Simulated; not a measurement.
# ZnO: the cost of one run

Program: an electronic-structure code. Level of theory: DFT PBE, scalar-relativistic, plane waves, PAW. These are calculated values, not measurements.

## 1. Starting point

Symmetry: Aea2, No. 41, orthorhombic system. Conventional cell: a = 6.261 Å, b = 4.349 Å, c = 4.669 Å, α = 90.00°, β = 90.00°, γ = 90.00°. Zn (site symmetry 1) has 4 O at 1.63 to 1.80 Å as nearest neighbours. O (site symmetry 1) has 4 Zn at 1.63 to 1.80 Å as nearest neighbours.

Structure file:

```
Zn O
1.0
     6.26134    0.00000    0.00000
     0.00000    2.17427    2.33471
     0.00000   -2.17427    2.33471
Zn O
4 4
Cartesian
  2.3716 -1.3235 2.6340
  5.5022 -0.8508 2.6340
  0.7591 0.8508 2.6340
  3.8898 1.3235 2.6340
  2.3716 1.3235 2.0354
  5.5022 0.8508 2.0354
  0.7591 -0.8508 2.0354
  3.8898 -1.3235 2.0354
```

Recipe of the guess: 4-connected net, two elements alternating (Aea2, No. 41). Lengths come from tabulated atomic sizes and are only a guess.

## 2. A first look at the guess

input.yaml

```yaml
crystal:
  lattice:
    - [6.26134032, 0.0, 0.0]
    - [0.0, 2.17426675, 2.33470871]
    - [0.0, -2.17426675, 2.33470871]
  atoms:
    - { symbol: Zn, position: [0.37876301, 0.25974399, 0.86845601] }
    - { symbol: Zn, position: [0.87876301, 0.36845601, 0.75974399] }
    - { symbol: Zn, position: [0.12123699, 0.75974399, 0.36845601] }
    - { symbol: Zn, position: [0.62123699, 0.86845601, 0.25974399] }
    - { symbol: O, position: [0.37876301, 0.74025601, 0.13154399] }
    - { symbol: O, position: [0.87876301, 0.63154399, 0.24025601] }
    - { symbol: O, position: [0.12123699, 0.24025601, 0.63154399] }
    - { symbol: O, position: [0.62123699, 0.13154399, 0.74025601] }
basis:
  ecutwfc: 420
kpoints:
  mp_grid: { grid: [4, 6, 6] }
hamiltonian:
  xc: pbe
scf:
  occupations: { method: gaussian, width: 0.1 }
  lower_state_search: "off"
output:
  forces: true
  stress: true
  eigenvalues: true
```

Started as:

```console
> dft run input.yaml --threads 1 --pin off --max-ram 2560MiB --backend cpu --events-out ev --progress --plain --runs-dir out
```

**Question.** How long does this run take on 1 thread of Arm Neoverse V2, shared host, and how much memory does it need?

About 11 s, with a peak of 0.33 GiB.
